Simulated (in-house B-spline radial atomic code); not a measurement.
# Hs¹⁰⁺: excited configurations in jj coupling, part 2 of 2

Aim: the energies of several excited configurations of Hs¹⁰⁺ above a reference configuration, each from its own self-consistent run.

Calculated with an in-house B-spline radial atomic code; Dirac-Coulomb Hartree-Fock. Aim: the energies of several excited configurations of Hs¹⁰⁺ above a reference configuration, each from its own self-consistent run. The steps go on from the part before.

### Step 5. 1s2 2s2 2p6 3s2 3p6 3d10 4s2 4p6 4d10 4f14 5s2 5p6 5d10 5f-6 5f+6 6s2 6p-2 6p+3 9d+1

Settings, as recorded:

```ini
Z = 108
electrons = 98.0
configuration = 1s2 2s2 2p6 3s2 3p6 3d10 4s2 4p6 4d10 4f14 5s2 5p6 5d10 5f-6 5f+6 6s2 6p-2 6p+3 9d+1
hamiltonian = dirac
method = hf
spin_polarised = False
nucleus = fermi
rms_radius = 5.966643181944908
mass_number = 269
atomic_mass = 269.133649
speed_of_light = 137.035999084
```

Result record:

```text
{
  "status": "converged",
  "scf [iteration, energy, orbital gradient]": [
    [1, -42750.4320983, 3.48],
    [2, -42793.5717056, 1.05],
    [3, -42805.4661571, 0.286],
    [4, -42806.3100945, 0.0972],
    [5, -42806.3882241, 0.0331],
    [6, -42806.3981587, 0.0102],
    [7, -42806.3996062, 0.000402],
    [8, -42806.3996078, 0.000103],
    [9, -42806.3996079, 2.29e-06],
    [10, -42806.3996079, 2.33e-07]
  ],
  "energy [hartree]": {"total": -42806.3996079, "kinetic": 58724.3313501, "nuclear": -115739.721838, "coulomb": 14830.1553916, "exact_exchange": -621.164511188},
  "breit [hartree]": {"gaunt": 76.8216, "retardation": -7.86372, "frequency_dependence": -2.164206},
  "qed [hartree]": {"self_energy": 71.5301, "uehling": -23.73623, "wichmann_kroll": 1.466275},
  "recoil [hartree]": 0.04416055,
  "total_with_corrections [hartree]": -42690.3016254,
  "orbitals [hartree, bohr; first row names the columns]": [
    ["name", "occ", "eps", "<r>"],
    ["1s1/2", 2.0, -6418.6418, 0.010518],
    ["2s1/2", 2.0, -1294.6349, 0.043179],
    ["2p1/2", 2.0, -1256.3301, 0.033925],
    ["2p3/2", 4.0, -931.52976, 0.046568],
    ["3s1/2", 2.0, -351.72713, 0.11381],
    ["3p1/2", 2.0, -333.795, 0.10572],
    ["3p3/2", 4.0, -255.32303, 0.12818],
    ["3d3/2", 4.0, -227.89429, 0.10963],
    ["3d5/2", 6.0, -213.93519, 0.11586],
    ["4s1/2", 2.0, -104.83866, 0.24457],
    ["4p1/2", 2.0, -96.238296, 0.24063],
    ["4p3/2", 4.0, -73.985995, 0.28122],
    ["4d3/2", 4.0, -60.643188, 0.2734],
    ["4d5/2", 6.0, -56.885505, 0.28458],
    ["4f5/2", 6.0, -39.378032, 0.2646],
    ["4f7/2", 8.0, -38.274341, 0.27017],
    ["5s1/2", 2.0, -31.559766, 0.49031],
    ["5p1/2", 2.0, -27.772919, 0.5009],
    ["5p3/2", 4.0, -21.575807, 0.58077],
    ["5d3/2", 4.0, -16.000336, 0.61917],
    ["5d5/2", 6.0, -14.969744, 0.64319],
    ["5f5/2", 6.0, -8.3835934, 0.74838],
    ["5f7/2", 6.0, -8.1661153, 0.76338],
    ["6s1/2", 2.0, -10.344009, 0.98821],
    ["6p1/2", 2.0, -8.8918055, 1.0423],
    ["6p3/2", 3.0, -7.38975, 1.209],
    ["9d5/2", 1.0, -1.3775205, 5.7808]
  ],
  "sum_r [bohr^k]": {"-1": 1072.272, "1": 44.2728, "2": 64.73443},
  "energy_minus_base [hartree]": 5.53190448,
  "energy_minus_base_with_corrections [hartree]": 5.52477096
}
```

Run time: 2.7 s. Hardware: 1 thread, shared host.

### Step 6. Configuration 1s2 2s2 2p6 3s2 3p6 3d10 4s2 4p6 4d10 4f14 5s2 5p6 5d10 5f-6 5f+5 6s2 6p6 6f+1

Settings, as recorded:

```ini
Z = 108
electrons = 98.0
configuration = 1s2 2s2 2p6 3s2 3p6 3d10 4s2 4p6 4d10 4f14 5s2 5p6 5d10 5f-6 5f+5 6s2 6p6 6f+1
hamiltonian = dirac
method = hf
spin_polarised = False
nucleus = fermi
rms_radius = 5.966643181944908
mass_number = 269
atomic_mass = 269.133649
speed_of_light = 137.035999084
```

Result record:

```text
{
  "status": "converged",
  "scf [iteration, energy, orbital gradient]": [
    [1, -42753.7720659, 3.48],
    [2, -42795.3324771, 0.907],
    [3, -42806.8048427, 0.273],
    [4, -42807.6587539, 0.0917],
    [5, -42807.7401691, 0.0281],
    [6, -42807.750269, 0.00833],
    [7, -42807.7515788, 0.000314],
    [8, -42807.7515807, 8.86e-05],
    [9, -42807.7515808, 2.75e-06],
    [10, -42807.7515808, 2.35e-07]
  ],
  "energy [hartree]": {"total": -42807.7515808, "kinetic": 58727.221904, "nuclear": -115751.508057, "coulomb": 14837.3974157, "exact_exchange": -620.862843283},
  "breit [hartree]": {"gaunt": 76.83884, "retardation": -7.866515, "frequency_dependence": -2.16631},
  "qed [hartree]": {"self_energy": 71.53422, "uehling": -23.73649, "wichmann_kroll": 1.466296},
  "recoil [hartree]": 0.04417351,
  "total_with_corrections [hartree]": -42691.6373632,
  "orbitals [hartree, bohr; first row names the columns]": [
    ["name", "occ", "eps", "<r>"],
    ["1s1/2", 2.0, -6418.5412, 0.010518],
    ["2s1/2", 2.0, -1294.567, 0.043179],
    ["2p1/2", 2.0, -1256.2526, 0.033925],
    ["2p3/2", 4.0, -931.46641, 0.046568],
    ["3s1/2", 2.0, -351.69168, 0.11381],
    ["3p1/2", 2.0, -333.75853, 0.10572],
    ["3p3/2", 4.0, -255.28686, 0.12817],
    ["3d3/2", 4.0, -227.86029, 0.10963],
    ["3d5/2", 6.0, -213.89196, 0.11586],
    ["4s1/2", 2.0, -104.8003, 0.24455],
    ["4p1/2", 2.0, -96.198241, 0.24061],
    ["4p3/2", 4.0, -73.944974, 0.28117],
    ["4d3/2", 4.0, -60.59967, 0.27337],
    ["4d5/2", 6.0, -56.83901, 0.28453],
    ["4f5/2", 6.0, -39.339253, 0.26454],
    ["4f7/2", 8.0, -38.221626, 0.27014],
    ["5s1/2", 2.0, -31.501404, 0.48977],
    ["5p1/2", 2.0, -27.714206, 0.5004],
    ["5p3/2", 4.0, -21.485777, 0.57883],
    ["5d3/2", 4.0, -15.915843, 0.61746],
    ["5d5/2", 6.0, -14.830613, 0.64126],
    ["5f5/2", 6.0, -8.2675817, 0.74246],
    ["5f7/2", 5.0, -8.0409614, 0.75682],
    ["6s1/2", 2.0, -10.215068, 0.98581],
    ["6p1/2", 2.0, -8.7191169, 1.0374],
    ["6p3/2", 4.0, -7.1811258, 1.2059],
    ["6f7/2", 1.0, -3.3460434, 1.9851]
  ],
  "sum_r [bohr^k]": {"-1": 1072.381, "1": 40.79786, "2": 32.59401},
  "energy_minus_base [hartree]": 4.17993162,
  "energy_minus_base_with_corrections [hartree]": 4.18903319
}
```

Run time: 2.5 s. Hardware: 1 thread, shared host.

### Step 7. 1s2 2s2 2p6 3s2 3p6 3d10 4s2 4p6 4d10 4f14 5s2 5p6 5d10 5f-4 5f+7 6s2 6p6 8p+1

Settings, as recorded:

```ini
Z = 108
electrons = 98.0
configuration = 1s2 2s2 2p6 3s2 3p6 3d10 4s2 4p6 4d10 4f14 5s2 5p6 5d10 5f-4 5f+7 6s2 6p6 8p+1
hamiltonian = dirac
method = hf
spin_polarised = False
nucleus = fermi
rms_radius = 5.966643181944908
mass_number = 269
atomic_mass = 269.133649
speed_of_light = 137.035999084
```

Result record:

```text
{
  "status": "converged",
  "scf [iteration, energy, orbital gradient]": [
    [1, -42751.0993496, 3.48],
    [2, -42794.328224, 0.912],
    [3, -42805.4271345, 0.281],
    [4, -42806.2563276, 0.0969],
    [5, -42806.3342083, 0.0287],
    [6, -42806.3442705, 0.00864],
    [7, -42806.3456724, 0.00047],
    [8, -42806.345674, 0.000107],
    [9, -42806.3456741, 1.48e-06],
    [10, -42806.3456741, 1.39e-07]
  ],
  "energy [hartree]": {"total": -42806.3456741, "kinetic": 58725.5410711, "nuclear": -115725.312194, "coulomb": 14813.888168, "exact_exchange": -620.462719458},
  "breit [hartree]": {"gaunt": 76.83346, "retardation": -7.867055, "frequency_dependence": -2.166915},
  "qed [hartree]": {"self_energy": 71.5366, "uehling": -23.73667, "wichmann_kroll": 1.466308},
  "recoil [hartree]": 0.04417333,
  "total_with_corrections [hartree]": -42690.23577,
  "orbitals [hartree, bohr; first row names the columns]": [
    ["name", "occ", "eps", "<r>"],
    ["1s1/2", 2.0, -6418.7867, 0.010518],
    ["2s1/2", 2.0, -1294.8204, 0.043179],
    ["2p1/2", 2.0, -1256.5035, 0.033925],
    ["2p3/2", 4.0, -931.72142, 0.046569],
    ["3s1/2", 2.0, -351.94787, 0.11381],
    ["3p1/2", 2.0, -333.99769, 0.10572],
    ["3p3/2", 4.0, -255.55261, 0.12817],
    ["3d3/2", 4.0, -228.08224, 0.10962],
    ["3d5/2", 6.0, -214.17123, 0.11587],
    ["4s1/2", 2.0, -105.04906, 0.24454],
    ["4p1/2", 2.0, -96.438281, 0.24061],
    ["4p3/2", 4.0, -74.194857, 0.28117],
    ["4d3/2", 4.0, -60.835692, 0.27332],
    ["4d5/2", 6.0, -57.092305, 0.28455],
    ["4f5/2", 6.0, -39.544042, 0.26487],
    ["4f7/2", 8.0, -38.498275, 0.27005],
    ["5s1/2", 2.0, -31.737929, 0.48963],
    ["5p1/2", 2.0, -27.886114, 0.49981],
    ["5p3/2", 4.0, -21.753083, 0.57873],
    ["5d3/2", 4.0, -15.990344, 0.61661],
    ["5d5/2", 6.0, -15.156187, 0.6411],
    ["5f5/2", 4.0, -8.4485505, 0.74149],
    ["5f7/2", 7.0, -8.2856168, 0.75582],
    ["6s1/2", 2.0, -10.426922, 0.98397],
    ["6p1/2", 2.0, -8.8959537, 1.037],
    ["6p3/2", 4.0, -7.3848864, 1.1998],
    ["8p3/2", 1.0, -2.316428, 3.542]
  ],
  "sum_r [bohr^k]": {"-1": 1072.138, "1": 42.33867, "2": 42.04757},
  "energy_minus_base [hartree]": 5.58583826,
  "energy_minus_base_with_corrections [hartree]": 5.59062633
}
```

Run time: 2.6 s. Hardware: 1 thread, shared host.

### Step 8. The excitation energies

What follows sums up all 2 parts.

| net move | configuration | energy above the reference (eV) | with Breit, QED, recoil (eV) | largest <r> (bohr) |
| --- | --- | --- | --- | --- |
| 5f7/2 → 6f7/2 | 1s2 2s2 2p6 3s2 3p6 3d10 4s2 4p6 4d10 4f14 5s2 5p6 5d10 5f-6 5f+5 6s2 6p6 6f+1 | 113.74 | 113.99 | 1.99 |
| 6p3/2 → 9d5/2 | 1s2 2s2 2p6 3s2 3p6 3d10 4s2 4p6 4d10 4f14 5s2 5p6 5d10 5f-6 5f+6 6s2 6p-2 6p+3 9d+1 | 150.53 | 150.34 | 5.78 |
| 2×5f5/2 → 5f7/2, 8p3/2 | 1s2 2s2 2p6 3s2 3p6 3d10 4s2 4p6 4d10 4f14 5s2 5p6 5d10 5f-4 5f+7 6s2 6p6 8p+1 | 152.00 | 152.13 | 3.54 |
| 3×5f5/2 → 2×5f7/2, 8d3/2 | 1s2 2s2 2p6 3s2 3p6 3d10 4s2 4p6 4d10 4f14 5s2 5p6 5d10 5f-3 5f+8 6s2 6p6 8d-1 | 165.30 | 165.32 | 4.00 |
| 2×5f5/2, 6p3/2 → 2×5f7/2, 8g7/2 | 1s2 2s2 2p6 3s2 3p6 3d10 4s2 4p6 4d10 4f14 5s2 5p6 5d10 5f-4 5f+8 6s2 6p-2 6p+3 8g-1 | 168.69 | 168.28 | 6.70 |
| 4f7/2, 5f5/2 → 5f7/2, 8f7/2 | 1s2 2s2 2p6 3s2 3p6 3d10 4s2 4p6 4d10 4f-6 4f+7 5s2 5p6 5d10 5f-5 5f+7 6s2 6p6 8f+1 | 971.58 | 971.85 | 4.93 |

What this shows: The energies run from 113.74 eV (5f7/2 → 6f7/2) to 971.58 eV (4f7/2, 5f5/2 → 5f7/2, 8f7/2). 1 of them lies more than 2 % above the ionisation threshold that Koopmans' theorem gives (188.60 eV), where such states can decay by emitting an electron. Two partly filled shells share a symmetry and can mix in the average, which may lower the energy, for: 5f7/2 → 6f7/2; 4f7/2, 5f5/2 → 5f7/2, 8f7/2. These are averages over configurations, without correlation, not spectroscopic levels.
